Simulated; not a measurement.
# Iron, simple cubic under PBEsol: structure, energy and stiffness

Aim: take iron in the simple cubic structure, relax it, solve it on a dense k-mesh, then scale the cell to 7 volumes from 88 to 112 % of the relaxed one and try a fit of the equation of state. The start is antiferromagnetic (G-type). The k-meshes are 12×12×12 for the relaxation; 20×20×20 for the dense run; 14×14×14 for the volumes.

This is Fe in the simple cubic structure; at room conditions it is bcc.

Program: an electronic-structure code. Level of theory: DFT PBEsol, plane waves (420 eV) with PAW, scalar-relativistic; PBE-made PAW files. These are calculated values, not measurements.

## (1) Starting point

Symmetry: Pm-3m, No. 221, cubic system. Conventional cell: a = 2.334 Å, b = 2.334 Å, c = 2.334 Å, α = 90.00°, β = 90.00°, γ = 90.00°. Fe (site symmetry m-3m) has 6 Fe at 2.33 Å as nearest neighbours.

Structure file:

```cif
data_structure
_symmetry_space_group_name_H-M 'Pm-3m'
_symmetry_Int_Tables_number 221
_cell_length_a 2.3343
_cell_length_b 2.3343
_cell_length_c 2.3343
_cell_angle_alpha 90.000
_cell_angle_beta 90.000
_cell_angle_gamma 90.000
_cell_volume 12.72
loop_
_atom_site_label
_atom_site_type_symbol
_atom_site_symmetry_multiplicity
_atom_site_Wyckoff_symbol
_atom_site_fract_x
_atom_site_fract_y
_atom_site_fract_z
_atom_site_occupancy
Fe1 Fe 1 a 0.00000 0.00000 0.00000 1
```

The atoms start with moments of +2.5, -2.5 μB.

## (2) Relaxing cell and atoms

The input, input.yaml:

```yaml
crystal:
  lattice:
    - [0.0, 2.3342634294, 2.3342634294]
    - [2.3342634294, 0.0, 2.3342634294]
    - [2.3342634294, 2.3342634294, 0.0]
  atoms:
    - { symbol: Fe, position: [0.0, 0.0, 0.0], spin: 2.5 }
    - { symbol: Fe, position: [0.5, 0.5, 0.5], spin: -2.5 }
hamiltonian:
  xc: pbesol
  pseudopotentials:
    kind: paw
    paw:
      Fe: "pseudopotentials/Fe.paw"
basis:
  ecutwfc: 420
  fft_grid_basis: typed
kpoints:
  mp_grid: { grid: [12, 12, 12], shift: [0, 0, 0] }
magnetization:
  spin_polarized: true
scf:
  occupations: { method: fermi_dirac, width: 0.05 }
relax:
  max_steps: 60
  f_tol: 0.01
  cell: {}
```

Log:

```text
Warning: <dir> the record states the generating functional pbe (its physics header spells it `PBE`), which answers neither for hamiltonian.xc's functional nor for the pbesol family's — results may be inconsistent (PPs are generated against a specific XC)
Warning: RAYON_NUM_THREADS=2 ignored (pool sized by the plan → 2); use --threads N
Engine: dft, x86_64-unknown-linux-gnu
Pseudopotentials: kind: paw
Pseudopotential: Fe, paw, valence charge 16, recommended cutoff 420 eV (normal), <dir>
Functional definition: PBEsol
  exchange = pbesol_x
  correlation = pbesol_c
Crystal: 2 atoms, lattice volume = 25.438 Å³
Basis set: ecut = 420 eV, 531 PW (Γ), exchange–correlation on 48×48×48 points (8 copies of the dense FFT grid, shifted against one another)
Bands: 23, of which v1, the nominal top of the filled ones, is band 16 counted from 1 (15 counted from 0)
Symmetry: 48 space group operations
Space group: Fm-3m (ITA 225), of the structure as read, at distance tolerance 2.9e-5 Å
Magnetic group: BNS 225.121 (UNI 1623), of the structure as read, at distance tolerance 2.9e-5 Å
k-points: 72 of 1728
Non-local potential: Fe, projectors of the file, l = 0: 3, l = 1: 2, l = 2: 3, l = 3: 1
PAW form: soft (Blöchl's): semilocal exchange-correlation on the pseudo side does not see the compensation charge
PAW frozen core: Fe, regenerated for the run's functional, and the local potential with it (the file was generated under x = pbe(κ = 0.804, μ = 0.2195149727645171), c = pbe(β = 0.06672455060314922))
PAW one-centre angular grid: Fe, 590 points (default); XC on 64 Gauss nodes
Initial density: superposition of atomic densities (chi_scale 0.1, normalization cell)
Starting moments: Σ|m| = 5 μB on 2 of 2 sites
Starting magnetic order: antiferromagnet; a translation exchanges its spin sublattices: spin-degenerate at every k-point
Initial wavefunctions: pseudopotential atomic-orbital guess
Functional: x = pbesol(κ = 0.804, μ = 0.12345679012345678), c = pbesol(β = 0.046)
SCF iter   1: F=—  HF=-8894.949820 eV  |F-HF|=—  |Δ(HF+E_count)|=         —  Δρ=6.07e-2 (↑6.07e-2 ↓6.07e-2)  dr2=2.02e0  dr2_m=8.82e-2  M=0.000 μB ∫|m|=4.714 μB  β_m=0.30  ethr=3.10e-3  ⟨swp⟩=4.8  Hψ=6345  notcnv=0  defer=1
Mixer restart at iter 1: flushing history
preconditioner: auto → Kerker (q_TF=auto, 2.835 Å⁻¹)  [metal: Δε(μ)=0.018 eV  Ē_g=7.673 eV  σ=0.050 eV  W_gap=0.09  n_scr=14 (ndim 8)  ℏωp=29.4 eV  f_vac=0.000  D(μ)=3.75/eV (n_scr^D=58)]
spin=Collinear: Kerker preconditioning applied to the charge; magnetization (m = ρ↑ − ρ↓) channel mixes plain (no charge-response kernel on spin).
SCF iter   2: F=—  HF=-8894.315190 eV  |F-HF|=—  |Δ(HF+E_count)|=   6.35e-1  Δρ=2.56e-2 (↑2.56e-2 ↓2.56e-2)  dr2=2.11e-1  dr2_m=5.37e-2  M=0.000 μB ∫|m|=4.719 μB  β_m=0.38  ethr=3.10e-3  ⟨swp⟩=3.1  Hψ=3218  notcnv=0  defer=22
SCF iter   3: F=—  HF=-8894.809201 eV  |F-HF|=—  |Δ(HF+E_count)|=         —  Δρ=2.13e-2 (↑2.13e-2 ↓2.13e-2)  dr2=2.08e-2  dr2_m=8.83e-2  M=0.000 μB ∫|m|=4.366 μB  β_m=0.38  ethr=6.59e-4  ⟨swp⟩=2.2  Hψ=2053  notcnv=0  defer=23
Mixer restart at iter 3: flushing history
SCF iter   4: F=—  HF=-8895.073557 eV  |F-HF|=—  |Δ(HF+E_count)|=   2.64e-1  Δρ=1.90e-2 (↑1.90e-2 ↓1.90e-2)  dr2=2.18e-2  dr2_m=7.34e-2  M=0.000 μB ∫|m|=4.266 μB  β_m=0.61  ethr=6.49e-5  ⟨swp⟩=2.5  Hψ=2802  notcnv=0  defer=23
SCF iter   5: F=—  HF=-8895.359621 eV  |F-HF|=—  |Δ(HF+E_count)|=   2.86e-1  Δρ=1.39e-2 (↑1.39e-2 ↓1.39e-2)  dr2=1.21e-2  dr2_m=4.28e-2  M=0.000 μB ∫|m|=3.986 μB  β_m=0.38  ethr=6.49e-5  ⟨swp⟩=2.9  Hψ=3391  notcnv=0  defer=23
SCF iter   6: F=—  HF=-8895.358774 eV  |F-HF|=—  |Δ(HF+E_count)|=   8.47e-4  Δρ=6.12e-3 (↑6.12e-3 ↓6.12e-3)  dr2=9.20e-4  dr2_m=8.47e-3  M=0.000 μB ∫|m|=3.872 μB  β_m=0.69  ethr=3.78e-5  ⟨swp⟩=2.3  Hψ=3193  notcnv=0  defer=18
SCF iter   7: F=—  HF=-8895.368155 eV  |F-HF|=—  |Δ(HF+E_count)|=   9.38e-3  Δρ=4.68e-3 (↑4.68e-3 ↓4.68e-3)  dr2=6.25e-3  dr2_m=2.61e-3  M=0.000 μB ∫|m|=3.682 μB  β_m=0.66  ethr=2.87e-6  ⟨swp⟩=2.9  Hψ=3623  notcnv=0  defer=18
SCF iter   8: F=—  HF=-8895.367689 eV  |F-HF|=—  |Δ(HF+E_count)|=   4.66e-4  Δρ=1.00e-3 (↑1.00e-3 ↓1.00e-3)  dr2=2.12e-4  dr2_m=1.62e-4  M=0.000 μB ∫|m|=3.691 μB  β_m=0.83  ethr=2.87e-6  ⟨swp⟩=2.1  Hψ=3331  notcnv=0  defer=18
SCF iter   9: F=—  HF=-8895.367747 eV  |F-HF|=—  |Δ(HF+E_count)|=   5.82e-5  Δρ=3.15e-4 (↑3.15e-4 ↓3.15e-4)  dr2=9.23e-6  dr2_m=1.93e-5  M=0.000 μB ∫|m|=3.684 μB  β_m=0.92  ethr=6.64e-7  ⟨swp⟩=2.0  Hψ=2301  notcnv=0  defer=18
SCF iter  10: F=—  HF=-8895.367756 eV  |F-HF|=—  |Δ(HF+E_count)|=   8.95e-6  Δρ=9.15e-5 (↑9.15e-5 ↓9.15e-5)  dr2=5.43e-6  dr2_m=6.08e-7  M=0.000 μB ∫|m|=3.675 μB  β_m=0.96  ethr=2.88e-8  ⟨swp⟩=2.1  Hψ=2786  notcnv=0  defer=18
SCF iter  11: F=—  HF=-8895.367755 eV  |F-HF|=—  |Δ(HF+E_count)|=   1.34e-6  Δρ=1.95e-5 (↑1.95e-5 ↓1.95e-5)  dr2=1.56e-7  dr2_m=2.55e-8  M=0.000 μB ∫|m|=3.675 μB  β_m=0.98  ethr=1.70e-8  ⟨swp⟩=2.0  Hψ=2230  notcnv=0  defer=18
SCF iter  12: F=—  HF=-8895.367755 eV  |F-HF|=—  |Δ(HF+E_count)|=   1.29e-7  Δρ=4.46e-6 (↑4.46e-6 ↓4.46e-6)  dr2=1.04e-8  dr2_m=1.91e-9  M=0.000 μB ∫|m|=3.675 μB  β_m=0.99  ethr=4.87e-10  ⟨swp⟩=2.1  Hψ=2603  notcnv=0  defer=18
SCF iter  13: F=-8895.367755 eV  HF=-8895.367755 eV  |F-HF|=1.93e-10  |Δ(HF+E_count)|=  1.18e-10  Δρ=8.74e-7 (↑8.74e-7 ↓8.74e-7)  dr2=3.19e-10  dr2_m=7.64e-11  M=0.000 μB ∫|m|=3.675 μB  ethr=3.24e-11  ⟨swp⟩=2.1  Hψ=4612  notcnv=0
SCF 1 converged in 13 iterations: F = -8895.367755 eV  dr2 = 3.19e-10
relax step   1: F+E_penalty+E_count = -8895.36775477 eV  Δ(F+E_penalty+E_count) = +0.000e0 eV  max|allowed force component| = 2.803e-45 eV/Å  Δτ_max = 0.0000 Å  P = -7.391 GPa  Ω = 25.438 Å³  (13 SCF iters, dr2 threshold 1.00e-7 eV, accepted)
[... from here on, the SCF cycles and remarks between the steps are left out ...]
relax step   2: F+E_penalty+E_count = -8895.40358263 eV  Δ(F+E_penalty+E_count) = -3.583e-2 eV  max|allowed force component| = 2.827e-45 eV/Å  Δτ_max = 0.0000 Å  P = -12.164 GPa  Ω = 24.795 Å³  energy of the carried Pulay correction = +3.283e-4 eV  (32 SCF iters, dr2 threshold 2.00e-7 eV, accepted)
relax step   3: F+E_penalty+E_count = -8895.53882464 eV  Δ(F+E_penalty+E_count) = -1.352e-1 eV  max|allowed force component| = 1.446e-45 eV/Å  Δτ_max = 0.0000 Å  P = -7.946 GPa  Ω = 23.162 Å³  energy of the carried Pulay correction = +1.201e-3 eV  (11 SCF iters, dr2 threshold 2.00e-7 eV, accepted)
relax step   4: F+E_penalty+E_count = -8895.45107733 eV  Δ(F+E_penalty+E_count) = +8.775e-2 eV  max|allowed force component| = 3.006e-45 eV/Å  Δτ_max = 0.0000 Å  P = +22.294 GPa  Ω = 20.611 Å³  energy of the carried Pulay correction = +2.688e-3 eV  (11 SCF iters, dr2 threshold 2.00e-7 eV, rejected (line search))
relax step   5: F+E_penalty+E_count = -8895.55954281 eV  Δ(F+E_penalty+E_count) = -2.072e-2 eV  max|allowed force component| = 2.936e-45 eV/Å  Δτ_max = 0.0000 Å  P = +2.202 GPa  Ω = 22.118 Å³  energy of the carried Pulay correction = +1.790e-3 eV  (15 SCF iters, accepted)
relax step   6: F+E_penalty+E_count = -8895.56080815 eV  Δ(F+E_penalty+E_count) = -1.265e-3 eV  max|allowed force component| = 0.000e0 eV/Å  Δτ_max = 0.0000 Å  P = -0.142 GPa  Ω = 22.336 Å³  energy of the carried Pulay correction = +1.665e-3 eV  (10 SCF iters, dr2 threshold 2.00e-7 eV, accepted)
relax step   7: F+E_penalty+E_count = -8895.56082234 eV  Δ(F+E_penalty+E_count) = -1.418e-5 eV  max|allowed force component| = 1.464e-45 eV/Å  Δτ_max = 0.0000 Å  P = +0.007 GPa  Ω = 22.322 Å³  energy of the carried Pulay correction = +1.673e-3 eV  (8 SCF iters, dr2 threshold 5.05e-8 eV, accepted)
relax step   8: F+E_penalty+E_count = -8895.55922675 eV  Δ(F+E_penalty+E_count) = +1.596e-3 eV  max|allowed force component| = 7.318e-46 eV/Å  Δτ_max = 0.0000 Å  P = +0.029 GPa  Ω = 22.322 Å³  stress off target by 2.88e-2 GPa  SCF on the basis re-selected at this cell (its energy is not comparable with the rows above)  (8 SCF iters)
basis re-selected at this cell: Δ(F+E_penalty+E_count) = +1.596e-3 eV, ΔP = +0.021 GPa vs the last step (what re-selecting the basis moved, of the pressure what is left beyond the Pulay correction that the steps carried, after the strain that the cell walked since its last selection, with what the two solves' SCF thresholds leave and, on support functions, any second-order correction that the steps lacked; it is no measure of the basis error at this ecutwfc). This SCF's stress stands 2.88e-2 GPa from its target on what of the cell is left free (relax.cell.stress_tol is 5.00e-2 GPa) and its largest allowed force component is 7.32e-46 eV/Å (relax.f_tol is 1.00e-2 eV/Å): within both
SCF converged after 8 iterations
Magnetization: 0.0000 μB (16.0000 up, 16.0000 down)
Absolute magnetization: 0.0000 μB (∫|ρ↑−ρ↓|, with the PAW one-centre terms)
Spin contamination: 0.0000 ħ² per cell (⟨S²⟩ above its minimum at these occupations)
Per-site moments (μB) at R_I (Å): [(-7.029208712227587e-7, 0.9218436817053866), (7.029208712227587e-7, 0.9218436817053866)]
Free energy (F): -8895.559227 eV
Harris-Foulkes:  -8895.559227 eV  (|F-HF|=1.27e-11)
Internal energy: -8895.519932 eV  (E = F + TS)
E sigma→0 (E₀):  -8895.539580 eV
Entropy (-TS):   -0.039295 eV (-19.647 meV/atom)
Fermi energy:    19.034721 eV
--- Per-component energies (eV) ---
  E_band       = -415.243849
  E_kinetic    = 713.690230
  E_local      = -4256.970540  (includes V_loc(G=0)·N_el)
  E_nonlocal   = 437.047872
  E_hartree    = 1796.675362
  E_xc         = -235.872565
  E_vxc        = -305.087671  (∫ρ·V_xc dr)
  E_paw        = -2670.262229  (= ΣΔE_a)
  E_vpaw       = -597.276399  (= ΣTr[D̂ρ^β])
  E_aug_tail   = 0.001621  (compensation charges beyond the density's cutoff)
  E_ewald      = -4680.188088
  E_core_change = 0.358403  (= ΣΔE_core)
  E_smearing   = -0.039295  (= −TS)
  E_closure    = 0.000000  (closes the sum)
  Σ components = -8895.559227   (vs F -8895.559227, Δ=0.00e0)
--- Forces (eV/Å), atoms counted from 1 ---
  atom   1  Fe    -0.00000000     0.00000000    -0.00000000
  atom   2  Fe     0.00000000     0.00000000     0.00000000
  max |Σ_I F_I| component: 4.73e-29 eV/Å
--- Stress (GPa, compression-positive) ---
        0.028813      -0.000000      -0.000000
       -0.000000       0.028813      -0.000000
       -0.000000      -0.000000       0.028813
  P = ⅓ Tr σ = 0.0288 GPa (0.288 kbar)
--- Relaxed structure (7 steps of the walk, 6 accepted, 1 SCFs on fresh bases) ---
  F+E_penalty+E_count = -8895.55922675 eV   max|allowed force component| = 7.318e-46 eV/Å   (the final SCF, on the basis selected at the relaxed cell)
  cell:  # Å, volume = 22.3218 Å³
    - [9.284748181798896e-34, 2.2347725617100282, 2.2347725617100282]
    - [2.2347725617100282, 5.644716754331435e-34, 2.2347725617100282]
    - [2.2347725617100282, 2.2347725617100282, 5.614487938493083e-34]
  atoms:
    - { symbol: Fe, position: [0.0, 0.0, 0.0] }
    - { symbol: Fe, position: [0.5, 0.5, 0.5] }
```

It took 27 s on 2 threads of Intel Xeon Platinum 8259CL at 2.50GHz (Skylake/Cascade Lake), shared host; peak memory 0.38 GiB.

Step by step:

| step | energy change (meV/atom) | largest force (eV/Å) | pressure (GPa) | volume (Å³/atom) | accepted |
| --- | --- | --- | --- | --- | --- |
| 1 | 0.00 | 0.0000 | -7.39 | 12.719 | yes |
| 2 | -17.91 | 0.0000 | -12.16 | 12.397 | yes |
| 3 | -85.53 | 0.0000 | -7.95 | 11.581 | yes |
| 4 | -41.66 | 0.0000 | 22.29 | 10.305 | no |
| 5 | -95.89 | 0.0000 | 2.20 | 11.059 | yes |
| 6 | -96.53 | 0.0000 | -0.14 | 11.168 | yes |
| 7 | -96.53 | 0.0000 | 0.01 | 11.161 | yes |
| 8 | -95.74 | 0.0000 | 0.03 | 11.161 | yes |

Steps that repeat a cell are solved on a basis chosen anew, so their changes of energy are no gain of the relaxation.

Changes in the cell that was computed:

|  | before | after | change |
| --- | --- | --- | --- |
| a (Å) | 3.301 | 3.160 | -4.3 % |
| b (Å) | 3.301 | 3.160 | -4.3 % |
| c (Å) | 3.301 | 3.160 | -4.3 % |
| volume (Å³/atom) | 12.719 | 11.161 | -12.2 % |
| shortest distance (Å) | 2.334 | 2.235 | -4.3 % |
| space group (spins left aside) | Pm-3m | Pm-3m | same |

[end of part 1 of 3]
